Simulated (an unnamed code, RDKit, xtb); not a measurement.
**C2H5ClFSi: from the formula to a structure**

Only the formula C2H5ClFSi is given (odd number of electrons). Aim: find the structure of lowest free energy at 298.15 K, then its properties.

Plan: many cheap relaxations first (GFN2-xTB), then density-functional screening, relaxation at PBE0-D3(BJ)/def2-SVP, vibrations and a final energy. The numbers are computed, not measured.

2 further runs of the same task are left out: 2 set aside as unsound or not needed.

## (1) Candidates

A program enumerates the bonding patterns with one Lewis structure each (two rings at most, one unusual centre or charged pair), with their diastereomers. O–O, O–halogen and N–halogen bonds and N–N–N chains are not drawn. That gives 39 candidates.

c012 C[SiH][C@H](F)Cl; c031 [CH2]C[Si@H](F)Cl; c034 C[SiH2][C](F)Cl; c039 C[Si](F)CCl; c138 C[Si](Cl)CF; c166 F[C@H](Cl)[CH][SiH3]; c228 FC[SiH2][CH]Cl; c265 [CH2][Si](C)(F)Cl; c288 F[SiH2][CH]CCl; c325 F[SiH2]C[CH]Cl; c331 F[SiH]CCCl; c341 C[C@H](F)[SiH]Cl; c351 [CH2][SiH2][C@H](F)Cl; c371 F[CH][SiH2]CCl; c381 C[Si@H](F)[CH]Cl; c430 F[C@H](Cl)C[SiH2]; c435 FC[C]([SiH3])Cl; c470 CC[Si](F)Cl; c479 C[C](Cl)[SiH2]F; c498 F[C@H]([SiH3])[CH]Cl; c513 FC[C@H]([SiH2])Cl; c571 FC[CH][SiH2]Cl; c590 F[CH]C[SiH2]Cl; c612 [CH2][C@H](F)[SiH2]Cl; c641 [CH2][Si@H](Cl)CF; c652 F[CH][C@H]([SiH3])Cl; c658 FCC[SiH]Cl; c675 F[C@H]([SiH2])CCl; c681 FC[SiH]CCl; c696 F[C]([SiH3])CCl; c730 C[Si@H](Cl)[CH]F; c762 C[C@](F)([SiH2])Cl; c772 C[C@H](Cl)[SiH]F; c788 C[C](F)[SiH2]Cl; c800 [CH2][Si@H](F)CCl; c801 [CH2][C@](F)([SiH3])Cl; c852 C[CH][Si@H](F)Cl; c864 [CH2][C@H](Cl)[SiH2]F; c947 F[C](Cl)C[SiH3].

Candidates are built by distance geometry, with a force field where one applies, in up to four conformers (letters a to d). 6 starts with atoms placed at random are added, to find patterns that the rules miss.

## (2) Search with GFN2-xTB

All 88 starts are relaxed the same way. One of them, c371a (enumerated, embedded by distance geometry and MMFF94), in full:

start.xyz

```xyz
10
c371a
C     -0.892425    -2.640024    -0.626495
C      0.836029    -0.501021     0.596910
Cl     2.552705    -0.018721     0.747207
F     -1.977504    -2.044214    -0.127868
Si     0.768349    -2.091564    -0.399043
H     -1.199397    -3.515867    -1.193331
H      1.332426    -1.839875    -1.769713
H      1.544665    -3.147387     0.178123
H      0.482225    -0.669348     1.621942
H      0.334776     0.306938     0.129807
```

Run with:

```sh
$ xtb start.xyz --gfn 2 --opt --uhf 1
```

Standard output (excerpt; [...] marks lines left out):

```text
* xtb version 6.7.1
[...]
          :  # basis functions                  37          :
[...]
          :  # electrons                        31          :
[...]
          :  Hamiltonian                  GFN2-xTB          :
[...]
          :  net charge                          0          :
          :  unpaired electrons                  1          :
[...]
   *** convergence criteria satisfied after 14 iterations ***
[...]
   *** GEOMETRY OPTIMIZATION CONVERGED AFTER 8 ITERATIONS ***
[...]
   *** convergence criteria satisfied after 3 iterations ***
[...]
         ::                     SUMMARY                     ::
         :::::::::::::::::::::::::::::::::::::::::::::::::::::
         :: total energy             -17.748998315707 Eh    ::
         :: gradient norm              0.000350276168 Eh/a0 ::
         :: HOMO-LUMO gap              4.085473507915 eV    ::
         ::.................................................::
         :: SCC energy               -17.860799047449 Eh    ::
         :: -> isotropic ES            0.024725296659 Eh    ::
         :: -> anisotropic ES         -0.000258367820 Eh    ::
         :: -> anisotropic XC          0.000797836618 Eh    ::
         :: -> dispersion             -0.005983710046 Eh    ::
         :: repulsion energy           0.111800731742 Eh    ::
         :: add. restraining           0.000000000000 Eh    ::
         :: total charge               0.000000000000 e     ::
         :::::::::::::::::::::::::::::::::::::::::::::::::::::
[...]
        16        1.0000           -0.3554283              -9.6717 (HOMO)
        17                         -0.2052899              -5.5862 (LUMO)
[...]
     #   Z          covCN         q      C6AA      α(0)
     1   6 C        2.589    -0.013    28.347     8.706
     2   6 C        3.610    -0.071    22.409     6.836
     3  17 Cl       0.983    -0.236   106.625    15.798
     4   9 F        0.787    -0.174    10.968     3.912
     5  14 Si       3.687     0.441    98.717    19.033
     6   1 H        0.926     0.053     2.282     2.362
     7   1 H        0.918    -0.051     4.124     3.176
     8   1 H        0.918    -0.052     4.134     3.180
     9   1 H        0.925     0.051     2.306     2.375
    10   1 H        0.925     0.051     2.305     2.374
[...]
     #   Z sym  total        # sym  WBO       # sym  WBO       # sym  WBO
 ---------------------------------------------------------------------------
     1   6 C    3.295 --     4 F    1.143     5 Si   1.045     6 H    0.978
     2   6 C    3.888 --    10 H    0.989     9 H    0.989     3 Cl   0.958
                             5 Si   0.859
     3  17 Cl   0.991 --     2 C    0.958
     4   9 F    1.189 --     1 C    1.143
     5  14 Si   3.711 --     1 C    1.045     8 H    0.881     7 H    0.881
                             2 C    0.859
     6   1 H    0.996 --     1 C    0.978
     7   1 H    0.997 --     5 Si   0.881
     8   1 H    0.997 --     5 Si   0.881
     9   1 H    0.997 --     2 C    0.989
    10   1 H    0.997 --     2 C    0.989
 ---------------------------------------------------------------------------
[...]
molecular dipole:
                 x           y           z       tot (Debye)
 q only:       -0.231      -0.924      -0.591
   full:       -0.288      -0.669      -0.413       2.128
molecular quadrupole (traceless):
[...]
          | TOTAL ENERGY              -17.748998315707 Eh   |
          | GRADIENT NORM               0.000350276168 Eh/α |
          | HOMO-LUMO GAP               4.085473507915 eV   |
           -------------------------------------------------
[...]
```

## (3) The minima found

88 of the 88 relaxations converged; 1 ended on a minimum already found. 87 distinct structures remain, the lowest 22 here:

```csv
label,start,SMILES after,spin,energy (kcal/mol)
c470a,drawn,CC[Si](F)Cl,doublet,0.0
c852a,drawn,C[CH][Si@H](F)Cl,doublet,2.9
c852b,drawn,C[CH][Si@H](F)Cl,doublet,2.9
c031c,drawn,[CH2]C[Si@H](F)Cl,doublet,11.1
c031b,drawn,[CH2]C[Si@H](F)Cl,doublet,11.3
c031a,drawn,[CH2]C[Si@H](F)Cl,doublet,11.6
c265a,drawn,[CH2][Si](C)(F)Cl,doublet,17.7
c479a,drawn,C[C](Cl)[SiH2]F,doublet,19.7
c772c,drawn,C[C@H](Cl)[SiH]F,doublet,25.4
c772a,drawn,C[C@H](Cl)[SiH]F,doublet,25.8
c331b,drawn,F[SiH]CCCl,doublet,26.0
c331a,drawn,F[SiH]CCCl,doublet,26.5
c331c,drawn,F[SiH]CCCl,doublet,26.6
c325a,drawn,F[SiH2]C[CH]Cl,doublet,26.7
c772b,drawn,C[C@H](Cl)[SiH]F,doublet,26.8
c325b,drawn,F[SiH2]C[CH]Cl,doublet,26.9
c325c,drawn,F[SiH2]C[CH]Cl,doublet,27.6
c288a,drawn,F[SiH2][CH]CCl,doublet,29.4
c381a,drawn,C[Si@H](F)[CH]Cl,doublet,33.0
c039c,drawn,C[Si](F)CCl,doublet,33.1
c039a,drawn,C[Si](F)CCl,doublet,33.4
c658c,drawn,FCC[SiH]Cl,doublet,33.9
```

GFN2-xTB has no spin polarisation, so it can't rank spin states and is rough for open shells.

## (4) Single points on the low minima

A choice of the minima (the low ones first, few conformers of a pattern, up to a cap) and the lowest that fell apart get a single point at r2SCAN-D4/def2-SVP on the tight-binding geometry, and one at HF/STO-3G for comparison. Within 25 kcal/mol but not screened, among others: c031a. The first, c470a:

input.yaml

```yaml
crystal:
  periodic: [false, false, false]
  atoms:
    - {symbol: C, position_ang: [-0.788965, -1.457844, -0.740156]}
    - {symbol: C, position_ang: [0.705821, -1.678978, -0.534058]}
    - {symbol: Cl, position_ang: [3.263577, -1.614402, 1.537609]}
    - {symbol: F, position_ang: [0.504601, -2.135369, 2.225255]}
    - {symbol: Si, position_ang: [1.315210, -1.164022, 1.198504]}
    - {symbol: H, position_ang: [-1.363210, -1.992454, 0.012238]}
    - {symbol: H, position_ang: [-1.091116, -1.819542, -1.721199]}
    - {symbol: H, position_ang: [-1.036866, -0.401861, -0.672715]}
    - {symbol: H, position_ang: [0.929948, -2.742865, -0.655455]}
    - {symbol: H, position_ang: [1.264244, -1.146137, -1.303403]}
basis:
  gaussian: {orbitals: def2-SVP}
magnetization: {spin_polarized: true, initial_magnetization: 1}
hamiltonian: {xc: r2scan, dispersion: d4}
scf: {lower_state_search: off}
```

Run with:

```sh
$ dft run input.yaml --threads 2 --pin off --max-ram 4350MiB --events-out events.jsonl --progress --plain --runs-dir runs
```

Standard output (excerpt; [...] marks lines left out):

```text
Warning: RAYON_NUM_THREADS=2 ignored (pool sized by the plan → 2); use --threads N
Functional definition: r2SCAN
  name "r2SCAN"
[...]
1145 factors; their error is unknown
[...]
mean field -25260.57865083 eV, -928.3091431828 hartree, gradient 5.1e-6 eV, S^2 0.752403; 0 other end points of the search recorded, 0 dependent functions left out
reference -25260.57866136 eV, -928.3091435696 hartree; 29, 28 occupied and 74, 75 virtual orbitals, 1145 factors
Total energy: -25260.63422589 eV, -928.3111855285 hartree
Checks for a lower state left out: stability, starts, cluster_reference, orbital_swaps, neighbouring_geometries, increment
```

Wall time 9.3 s (2 threads of AMD EPYC (Zen 3), shared host).

Relative energies in kcal/mol, each column from its lowest structure that stays in one piece:

```csv
label,SMILES,spin,GFN2-xTB,HF/STO-3G,r2SCAN-D4/def2-SVP
c265a,[CH2][Si](C)(F)Cl,doublet,17.7,0.0,0.0
c470a,CC[Si](F)Cl,doublet,0.0,4.6,4.6
c852a,C[CH][Si@H](F)Cl,doublet,2.9,11.6,9.4
c852b,C[CH][Si@H](F)Cl,doublet,2.9,11.9,9.4
c031b,[CH2]C[Si@H](F)Cl,doublet,11.3,16.3,13.0
c031c,[CH2]C[Si@H](F)Cl,doublet,11.1,18.0,13.8
c479a,C[C](Cl)[SiH2]F,doublet,19.7,48.0,44.0
c895,[CH2][C][SiH2][Cl].[FH] ‡,doublet,76.0,93.1,81.4
```

‡ marks the bonded skeleton alone, with all bonds drawn single: no Lewis structure was assigned that passes a check against the bond lengths.

Measured from c265a, GFN2-xTB misplaces c479a by 42 kcal/mol against r2SCAN-D4/def2-SVP, so minima dropped on its energies alone could hide the lowest isomer.

## (5) Refinement at PBE0-D3(BJ)/def2-SVP

6 candidates are relaxed at PBE0-D3(BJ)/def2-SVP (chosen among the lowest in one piece). The first, c265a:

input.yaml

```yaml
crystal:
  periodic: [false, false, false]
  atoms:
    - {symbol: C, position_ang: [-3.576096, -1.341385, -0.973188]}
    - {symbol: C, position_ang: [-0.568825, -0.375428, -1.166132]}
    - {symbol: Cl, position_ang: [-2.222038, 0.115294, 1.539874]}
    - {symbol: F, position_ang: [-1.492490, -2.493293, 0.455976]}
    - {symbol: Si, position_ang: [-1.983301, -1.052517, -0.094697]}
    - {symbol: H, position_ang: [-4.186211, -0.539656, -1.346348]}
    - {symbol: H, position_ang: [-3.934773, -2.330730, -1.192921]}
    - {symbol: H, position_ang: [-0.818375, 0.592462, -1.589268]}
    - {symbol: H, position_ang: [0.337924, -0.255687, -0.578155]}
    - {symbol: H, position_ang: [-0.345231, -1.049768, -1.987029]}
basis:
  gaussian: {orbitals: def2-SVP}
magnetization: {spin_polarized: true, initial_magnetization: 1}
hamiltonian: {xc: pbe0, dispersion: d3bj}
relax: {f_tol: 0.003}
```

Run with:

```sh
$ dft run input.yaml --threads 2 --pin off --max-ram 4350MiB --events-out events.jsonl --progress --plain --runs-dir runs
```

Standard output (excerpt; [...] marks lines left out):

```text
Warning: RAYON_NUM_THREADS=2 ignored (pool sized by the plan → 2); use --threads N
[...]
Functional definition: PBE0
  name "PBE0"
[...]
1077 factors; integrals over basis functions are off by at most 3.5e-4 eV
[...]
mean field -25251.98670371 eV, -927.9933949500 hartree, gradient 3.2e-5 eV, S^2 0.753780; 0 other end points of the search recorded, 0 dependent functions left out
[...]
reference -25251.98672982 eV, -927.9933959096 hartree; 29, 28 occupied and 74, 75 virtual orbitals, 1077 factors
relax step   1: F+E_penalty+E_count = -25252.19121685 eV  Δ(F+E_penalty+E_count) = +0.000e0 eV  max|allowed force component| = 1.190e0 eV/Å  Δτ_max = 0.0000 Å  (30 SCF iters, accepted)
[...]
relax step   7: F+E_penalty+E_count = -25252.26150475 eV  Δ(F+E_penalty+E_count) = +1.233e-2 eV  max|allowed force component| = 6.359e-1 eV/Å  Δτ_max = 0.1954 Å  (31 SCF iters, rejected (line search))
[...]
Total energy: -25252.27850594 eV, -928.0041184842 hartree
Atom 0 at    -3.526204    -1.354100    -1.004607 Å, force     0.000710    -0.000292     0.000472 eV/Å
Atom 1 at    -0.600122    -0.339264    -1.151903 Å, force     0.000320    -0.000135     0.000150 eV/Å
Atom 2 at    -2.234265     0.004086     1.573189 Å, force     0.000284     0.000221    -0.000259 eV/Å
Atom 3 at    -1.423197    -2.580356     0.386265 Å, force     0.000031     0.000074    -0.000166 eV/Å
Atom 4 at    -1.929598    -1.127218    -0.134009 Å, force    -0.000278    -0.000602     0.000344 eV/Å
Atom 5 at    -3.868075    -0.678477    -1.795818 Å, force    -0.000345     0.000243    -0.000429 eV/Å
Atom 6 at    -4.238386    -2.134476    -0.715838 Å, force    -0.000291     0.000188    -0.000276 eV/Å
Atom 7 at    -0.915523     0.658679    -1.492677 Å, force    -0.000350     0.000150     0.000112 eV/Å
Atom 8 at     0.320294    -0.224671    -0.560250 Å, force     0.000045     0.000231    -0.000151 eV/Å
Atom 9 at    -0.374339    -0.954911    -2.036240 Å, force    -0.000127    -0.000079     0.000204 eV/Å
Dipole moment:    -0.064535     0.156993    -0.493376 e Å
```

Wall time 5.7 min (2 threads of AMD EPYC (Zen 3), shared host).

Energy change by step (eV): 0.0000, -0.0737, -0.0805, -0.0810, -0.0814, -0.0826, -0.0703, -0.0833, -0.0840, -0.0847, -0.0855, -0.0855, -0.0843, -0.0859, -0.0862, -0.0867, -0.0869, -0.0870, -0.0871, -0.0872, -0.0872, -0.0873, -0.0873, -0.0873, -0.0873.

After the run. Bond lengths: C1–Si5 1.833 Å, C2–Si5 1.851 Å, Cl3–Si5 2.071 Å, F4–Si5 1.624 Å, C1–H6 1.095 Å, C1–H7 1.095 Å, C2–H8 1.101 Å, C2–H9 1.100 Å, C2–H10 1.101 Å. Some angles: C1–Si5–C2 114.7°, C1–Si5–Cl3 109.3°, C1–Si5–F4 108.2°, C2–Si5–Cl3 109.1°, C2–Si5–F4 109.5°, Cl3–Si5–F4 105.7°, Si5–C1–H6 122.6°, Si5–C1–H7 122.0°, Si5–C2–H8 110.5°, Si5–C2–H9 110.5°.

## (6) After refinement

```csv
label,spin,r2SCAN-D4/def2-SVP (kcal/mol),"PBE0-D3(BJ)/def2-SVP, relaxed (kcal/mol)",time
c265a,doublet,0.0,0.0,5.7 min
c470a,doublet,4.6,2.4,2 min
c852a,doublet,9.4,8.2,5.1 min
c852b,doublet,9.4,8.6,5.2 min
c031b,doublet,13.0,11.7,2 min
c031c,doublet,13.8,12.0,2.7 min
```

c265a: Bond lengths: C1–Si5 1.833 Å, C2–Si5 1.851 Å, Cl3–Si5 2.071 Å, F4–Si5 1.624 Å, C1–H6 1.095 Å, C1–H7 1.095 Å, C2–H8 1.101 Å, C2–H9 1.100 Å, C2–H10 1.101 Å. Some angles: C1–Si5–C2 114.7°, C1–Si5–Cl3 109.3°, C1–Si5–F4 108.2°, C2–Si5–Cl3 109.1°, C2–Si5–F4 109.5°, Cl3–Si5–F4 105.7°, Si5–C1–H6 122.6°, Si5–C1–H7 122.0°, Si5–C2–H8 110.5°, Si5–C2–H9 110.5°.

c470a: Bond lengths: C1–C2 1.524 Å, C2–Si5 1.881 Å, Cl3–Si5 2.073 Å, F4–Si5 1.630 Å, C1–H6 1.100 Å, C1–H7 1.101 Å, C1–H8 1.101 Å, C2–H9 1.106 Å, C2–H10 1.103 Å. Some angles: C1–C2–Si5 114.2°, C2–Si5–Cl3 108.9°, C2–Si5–F4 107.4°, Cl3–Si5–F4 107.2°, C1–C2–H9 111.4°, C1–C2–H10 112.0°, Si5–C2–H9 104.7°, Si5–C2–H10 107.6°, C2–C1–H6 111.3°, C2–C1–H7 111.1°.

c852a: Bond lengths: C1–C2 1.485 Å, C2–Si5 1.833 Å, Cl3–Si5 2.061 Å, F4–Si5 1.624 Å, C1–H6 1.107 Å, C1–H7 1.104 Å, C1–H8 1.099 Å, C2–H9 1.099 Å, Si5–H10 1.482 Å. Some angles: C1–C2–Si5 126.0°, C2–Si5–Cl3 109.0°, C2–Si5–F4 111.6°, Cl3–Si5–F4 106.4°, C1–C2–H9 116.5°, Si5–C2–H9 117.4°, C2–C1–H6 110.8°, C2–C1–H7 111.3°, C2–C1–H8 112.5°, C2–Si5–H10 113.5°.

c852b: Bond lengths: C1–C2 1.487 Å, C2–Si5 1.830 Å, Cl3–Si5 2.066 Å, F4–Si5 1.622 Å, C1–H6 1.104 Å, C1–H7 1.107 Å, C1–H8 1.099 Å, C2–H9 1.098 Å, Si5–H10 1.482 Å. Some angles: C1–C2–Si5 124.2°, C2–Si5–Cl3 111.3°, C2–Si5–F4 108.0°, Cl3–Si5–F4 106.5°, C1–C2–H9 117.0°, Si5–C2–H9 118.6°, C2–C1–H6 111.4°, C2–C1–H7 110.9°, C2–C1–H8 112.4°, C2–Si5–H10 114.5°.

## (7) Harmonic analysis of the finalists

The lowest few in one piece go on as finalists (c852b, c031b, c031c drop out). Harmonic vibrations at PBE0-D3(BJ)/def2-SVP test each finalist and give the zero-point energy and the thermal terms. The first, c265a:

input.yaml

```yaml
basis:
  gaussian:
    orbitals: def2-SVP
crystal:
  periodic: [false, false, false]
  atoms:
    - symbol: C
      position_ang: [-3.526204, -1.354100, -1.004607]
    - symbol: C
      position_ang: [-0.600122, -0.339264, -1.151903]
    - symbol: Cl
      position_ang: [-2.234265, 0.004086, 1.573189]
    - symbol: F
      position_ang: [-1.423197, -2.580356, 0.386265]
    - symbol: Si
      position_ang: [-1.929598, -1.127218, -0.134009]
    - symbol: H
      position_ang: [-3.868075, -0.678477, -1.795818]
    - symbol: H
      position_ang: [-4.238386, -2.134476, -0.715838]
    - symbol: H
      position_ang: [-0.915523, 0.658679, -1.492677]
    - symbol: H
      position_ang: [0.320294, -0.224671, -0.560250]
    - symbol: H
      position_ang: [-0.374339, -0.954911, -2.036240]
scf:
  lower_state_search: "off"
magnetization:
  spin_polarized: true
  initial_magnetization: 1
hamiltonian:
  xc: pbe0
  dispersion: d3bj
phonons: {}
```

Run with:

```sh
$ dft run input.yaml --threads 2 --pin off --max-ram 4350MiB --events-out events.jsonl --progress --plain --runs-dir runs
```

Standard output (excerpt; [...] marks lines left out):

```text
Warning: RAYON_NUM_THREADS=2 ignored (pool sized by the plan → 2); use --threads N
[... 2 set-up lines as earlier in the session ...]
[...]
1080 factors; integrals over basis functions are off by at most 2.9e-4 eV
[...]
mean field -25252.07259309 eV, -927.9965513266 hartree, gradient 7.2e-6 eV, S^2 0.753866; 0 other end points of the search recorded, 0 dependent functions left out
[...]
reference -25252.07261883 eV, -927.9965522723 hartree; 29, 28 occupied and 74, 75 virtual orbitals, 1080 factors
[...]
1080 factors; integrals over basis functions are off by at most 2.9e-4 eV
mean field -25252.07244071 eV, -927.9965457265 hartree, gradient 2.4e-6 eV, S^2 0.753867; 0 other end points of the search recorded, 0 dependent functions left out
[...]
reference -25252.07246645 eV, -927.9965466724 hartree; 29, 28 occupied and 74, 75 virtual orbitals, 1080 factors
[...]
Atom 3 at    -1.423197    -2.580356     0.386265 Å, force     0.000021     0.000193    -0.000127 eV/Å
Atom 4 at    -1.929598    -1.127218    -0.134009 Å, force    -0.000210    -0.000664     0.000332 eV/Å
Atom 5 at    -3.868075    -0.678477    -1.795818 Å, force    -0.000348     0.000265    -0.000450 eV/Å
Atom 6 at    -4.238386    -2.134476    -0.715838 Å, force    -0.000270     0.000165    -0.000285 eV/Å
Atom 7 at    -0.915523     0.658679    -1.492677 Å, force    -0.000321     0.000166     0.000107 eV/Å
Atom 8 at     0.320294    -0.224671    -0.560250 Å, force     0.000041     0.000204    -0.000148 eV/Å
Atom 9 at    -0.374339    -0.954911    -2.036240 Å, force    -0.000142    -0.000081     0.000187 eV/Å
Dipole moment:    -0.064536     0.156993    -0.493377 e Å
Vibrations: 70.18 148.01 176.56 187.81 230.09 268.10 280.93 516.55 582.49 679.61 707.17 779.39 800.82 844.08 932.31 1272.39 1363.88 1421.44 1421.96 3064.97 3159.99 3172.65 3178.97 3270.48 cm⁻¹, zero-point energy 1.768686 eV
Checks for a lower state left out: stability, starts, cluster_reference, orbital_swaps, neighbouring_geometries, increment
```

Wall time 8 min (2 threads of AMD EPYC (Zen 3), shared host).

## (8) Zero-point energy and free-energy terms

At 298.15 K and 1 atm, ideal gas, rigid rotor and harmonic oscillator:

```csv
label,SMILES,spin,point group,lowest mode (cm⁻¹),zero-point (kcal/mol),G − E (kcal/mol)
c265a,[CH2][Si](C)(F)Cl,doublet,C1,70,40.8,19.7
c470a,CC[Si](F)Cl,doublet,C1,60,43.9,23.0
c852a,C[CH][Si@H](F)Cl,doublet,C1,43,41.3,20.1
```

Chiral structures get −RT ln 2 for their mirror image.

## (9) Energies at the top level

Single points at CCSD(T)/def2-SVP + MP2/def2-TZVPP - MP2/def2-SVP on the refined geometries decide the order.

c265a, CCSD(T)/def2-SVP:

input.yaml

```yaml
crystal:
  periodic: [false, false, false]
  atoms:
    - {symbol: C, position_ang: [-3.526204, -1.354100, -1.004607]}
    - {symbol: C, position_ang: [-0.600122, -0.339264, -1.151903]}
    - {symbol: Cl, position_ang: [-2.234265, 0.004086, 1.573189]}
    - {symbol: F, position_ang: [-1.423197, -2.580356, 0.386265]}
    - {symbol: Si, position_ang: [-1.929598, -1.127218, -0.134009]}
    - {symbol: H, position_ang: [-3.868075, -0.678477, -1.795818]}
    - {symbol: H, position_ang: [-4.238386, -2.134476, -0.715838]}
    - {symbol: H, position_ang: [-0.915523, 0.658679, -1.492677]}
    - {symbol: H, position_ang: [0.320294, -0.224671, -0.560250]}
    - {symbol: H, position_ang: [-0.374339, -0.954911, -2.036240]}
basis:
  gaussian:
    orbitals: def2-SVP
magnetization:
  spin_polarized: true
  initial_magnetization: 1
correlation:
  method: ccsd_t
  frozen_orbitals: {F: 1, Si: 5, C: 1, H: 0, Cl: 5}
scf:
  omitted_lower_state_checks: [cluster_reference]
```

Run with:

```sh
$ dft run input.yaml --threads 2 --pin off --max-ram 4350MiB --events-out events.jsonl --progress --plain --runs-dir runs
```

Standard output (excerpt; [...] marks lines left out):

```text
Warning: RAYON_NUM_THREADS=2 ignored (pool sized by the plan → 2); use --threads N
Functional definition: HF
  name "HF"
[...]
1006 factors; integrals over basis functions are off by at most 9.8e-4 eV
[...]
mean field -25204.39842793 eV, -926.2445580717 hartree, gradient 3.1e-6 eV, S^2 0.759628; 0 other end points of the search recorded, 0 dependent functions left out
13 core orbitals not correlated: weight in the atoms' cores, before any rotation towards them, 1.000 or more for the frozen orbitals, at most 0.000 for the correlated occupied ones
reference -25204.39842793 eV, -926.2445580717 hartree; 16, 15 occupied and 74, 75 virtual orbitals, 1006 factors
second order -18.09761957 eV of doubles, -0.00000000 eV of singles
cycle   1  -19.01508155 eV  change   -9.2e-1 eV  update   8.9e-2
[...]
cycle   9  -19.52460841 eV  change   -1.1e-5 eV  update   3.7e-5
perturbative correction -0.43349231 eV, -0.0159305487 hartree
Total energy: -25224.35652865 eV, -926.9780047451 hartree
Checks for a lower state left out: cluster_reference
```

It took 85 s on 2 threads of AMD EPYC (Zen 3), shared host; peak memory 0.92 GiB.

(Part 1 of 2 ends here.)
